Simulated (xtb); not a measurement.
# CH10BNSi2 (SMILES NB[SiH2]C[SiH3]): GFN1-xTB

What is the vertical ionisation energy of CH10BNSi2 at GFN1-xTB? 

The results are computed with xtb 6.7.1.

17 further runs of the same task are left out: 17 set aside as unsound or not needed.

### Step 1. The system as given

CH10BNSi2: 15 atoms, total charge 0, spin state singlet. SMILES: `NB[SiH2]C[SiH3]`. The coordinates come from a GFN2-xTB relaxation. This is one conformer, not always the lowest.

Bond lengths: N1–B2 1.380 Å, B2–Si3 1.960 Å, Si3–C4 1.920 Å, C4–Si5 1.890 Å, N1–H6 1.008 Å, N1–H7 1.008 Å, B2–H8 1.178 Å, Si3–H9 1.484 Å, Si3–H10 1.481 Å, C4–H11 1.089 Å, C4–H12 1.091 Å, Si5–H13 1.468 Å, Si5–H14 1.469 Å, Si5–H15 1.466 Å. Some angles: N1–B2–Si3 119.8°, B2–Si3–C4 111.0°, Si3–C4–Si5 115.1°, N1–B2–H8 115.9°, Si3–B2–H8 124.3°, B2–N1–H6 123.6°, B2–N1–H7 124.4°, B2–Si3–H9 114.5°, B2–Si3–H10 116.7°, C4–Si3–H9 104.9°.

### Step 2. Energy and forces at GFN1-xTB

detailed.inp reads:

```
$chrg 0
$spin 0
$end
```

input.xyz reads:

```xyz
15

N     -0.98100000    -2.21954000     0.21129000
B     -0.10982000    -1.70903000    -0.72973000
Si     1.31781000    -0.48658000    -0.17446000
C      0.77425000     1.34335000    -0.37813000
Si    -0.81629000     1.81338000     0.52908000
H     -0.92722000    -2.00673000     1.19493000
H     -1.75178000    -2.83375000     0.00006000
H     -0.29983000    -2.04629000    -1.84284000
H      1.71612000    -0.61117000     1.24962000
H      2.60612000    -0.59625000    -0.89655000
H      1.58408000     1.99127000    -0.04459000
H      0.64297000     1.54868000    -1.44106000
H     -1.10065000     3.24675000     0.38568000
H     -1.95016000     1.05972000    -0.02197000
H     -0.70461000     1.50621000     1.95865000
```

On the command line:

```sh
xtb input.xyz --json --gfn 1 --grad --input detailed.inp --parallel 1 > input.out 2> xtb.err
```

Standard output:

```text
* xtb version 6.7.1
[...]
          :  # basis functions                  52          :
[...]
          :  # electrons                        30          :
[...]
          :  Hamiltonian                  GFN1-xTB          :
[...]
          :  net charge                          0          :
          :  unpaired electrons                  0          :
[...]
   *** convergence criteria satisfied after 10 iterations ***
[...]
         ::                     SUMMARY                     ::
         :::::::::::::::::::::::::::::::::::::::::::::::::::::
         :: total energy             -15.842939865445 Eh    ::
         :: gradient norm              0.039347670321 Eh/a0 ::
         :: HOMO-LUMO gap              3.880084584448 eV    ::
         ::.................................................::
         :: SCC energy               -16.026972803607 Eh    ::
         :: -> electrostatic           0.019018527451 Eh    ::
         :: repulsion energy           0.189956198610 Eh    ::
         :: dispersion energy         -0.005923260448 Eh    ::
         :: halogen bond corr.         0.000000000000 Eh    ::
         :: add. restraining           0.000000000000 Eh    ::
         :: total charge              -0.000000000000 e     ::
         :::::::::::::::::::::::::::::::::::::::::::::::::::::
[...]
        15        2.0000           -0.4079739             -11.1015 (HOMO)
        16                         -0.2653834              -7.2214 (LUMO)
[...]
     #   Z sym  total        # sym  WBO       # sym  WBO       # sym  WBO
 ---------------------------------------------------------------------------
     1   7      3.343 --     2      1.397     7      0.929     6      0.929
     2   5      3.402 --     1      1.397     3      0.980     8      0.920
     3  14      4.206 --     4      0.994     2      0.980    10      0.927
                             9      0.926     5      0.133
     4   6      3.942 --     5      1.071     3      0.994    11      0.882
                            12      0.882
     5  14      4.142 --     4      1.071    14      0.935    13      0.934
                            15      0.934     3      0.133
     6   1      0.963 --     1      0.929
     7   1      0.964 --     1      0.929
     8   1      0.990 --     2      0.920
     9   1      0.986 --     3      0.926
    10   1      0.989 --     3      0.927
[...]
          | TOTAL ENERGY              -15.842939865445 Eh   |
          | GRADIENT NORM               0.039347670321 Eh/α |
          | HOMO-LUMO GAP               3.880084584448 eV   |
           -------------------------------------------------
[...]
```

Standard error:

```text
normal termination of xtb
```

It took 0.03 s on 1 thread of Arm Neoverse V1, shared host.

### Step 3. The doublet cation, same level

.CHRG reads:

```
1
```

.UHF reads:

```
1
```

mol.xyz reads:

```xyz
15
start
N     -0.98100    -2.21954     0.21129
B     -0.10982    -1.70903    -0.72973
Si     1.31781    -0.48658    -0.17446
C      0.77425     1.34335    -0.37813
Si    -0.81629     1.81338     0.52908
H     -0.92722    -2.00673     1.19493
H     -1.75178    -2.83375     0.00006
H     -0.29983    -2.04629    -1.84284
H      1.71612    -0.61117     1.24962
H      2.60612    -0.59625    -0.89655
H      1.58408     1.99127    -0.04459
H      0.64297     1.54868    -1.44106
H     -1.10065     3.24675     0.38568
H     -1.95016     1.05972    -0.02197
H     -0.70461     1.50621     1.95865
```

On the command line:

```sh
xtb mol.xyz --json --gfn 1 --grad > out.txt
```

Standard output:

```text
* xtb version 6.7.1
[...]
          :  # basis functions                  52          :
[...]
          :  # electrons                        29          :
[...]
          :  Hamiltonian                  GFN1-xTB          :
[...]
          :  net charge                          1          :
          :  unpaired electrons                  1          :
[...]
   *** convergence criteria satisfied after 16 iterations ***
[...]
         ::                     SUMMARY                     ::
         :::::::::::::::::::::::::::::::::::::::::::::::::::::
         :: total energy             -15.341630365100 Eh    ::
         :: gradient norm              0.063928493970 Eh/a0 ::
         :: HOMO-LUMO gap              3.626447287551 eV    ::
         ::.................................................::
         :: SCC energy               -15.525663303262 Eh    ::
         :: -> electrostatic           0.096145473547 Eh    ::
         :: repulsion energy           0.189956198610 Eh    ::
         :: dispersion energy         -0.005923260448 Eh    ::
         :: halogen bond corr.         0.000000000000 Eh    ::
         :: add. restraining           0.000000000000 Eh    ::
         :: total charge               1.000000000000 e     ::
         :::::::::::::::::::::::::::::::::::::::::::::::::::::
[...]
        15        1.0449           -0.5922514             -16.1160 (HOMO)
        16                         -0.4589819             -12.4895 (LUMO)
[...]
     #   Z sym  total        # sym  WBO       # sym  WBO       # sym  WBO
 ---------------------------------------------------------------------------
     1   7      3.391 --     2      1.491     6      0.908     7      0.884
     2   5      3.256 --     1      1.491     8      0.861     3      0.711
     3  14      3.914 --     4      0.947     9      0.904    10      0.903
                             2      0.711     5      0.137
     4   6      3.878 --     5      0.962     3      0.947    12      0.876
                            11      0.863
     5  14      3.959 --     4      0.962    14      0.922    15      0.914
                            13      0.871     3      0.137
     6   1      0.939 --     1      0.908
     7   1      0.927 --     1      0.884
     8   1      0.975 --     2      0.861
     9   1      0.987 --     3      0.904
    10   1      0.981 --     3      0.903
[...]
          | TOTAL ENERGY              -15.341630365100 Eh   |
          | GRADIENT NORM               0.063928493970 Eh/α |
          | HOMO-LUMO GAP               3.626447287551 eV   |
           -------------------------------------------------
[...]
```

Standard error:

```text
normal termination of xtb
```

Wall time 0.034 s (1 thread of Arm Neoverse V1, shared host).

### Step 4. Outcome

Level: GFN1-xTB.

```
                                          quantity          value
                   singlet CH10BNSi2: total energy   -15.84294 Eh
                  singlet CH10BNSi2: dipole moment         2.35 D
                    singlet CH10BNSi2: HOMO energy      -11.10 eV
                    singlet CH10BNSi2: LUMO energy       -7.22 eV
                  singlet CH10BNSi2: HOMO–LUMO gap        3.88 eV
              singlet CH10BNSi2: dispersion energy  -15.55 kJ/mol
       singlet CH10BNSi2: largest force on an atom     1.097 eV/Å
                      doublet cation: total energy   -15.34163 Eh
       doublet cation: HOMO energy (partly filled)      -16.12 eV
                       doublet cation: LUMO energy      -12.49 eV
                 doublet cation: dispersion energy  -15.55 kJ/mol
          doublet cation: largest force on an atom     2.270 eV/Å
vertical ionisation energy (to the doublet cation)      13.641 eV
```

What this shows: Removing an electron at fixed nuclei costs 13.64 eV (315 kcal/mol). The largest force (singlet CH10BNSi2) is 1.10 eV/Å: the shape isn't a stationary point for this species at this level. No empirical shift is applied, and without it xTB methods put this difference several eV too high. Mulliken charges (singlet CH10BNSi2) run from -0.41 on N1 to +0.23 on Si5.
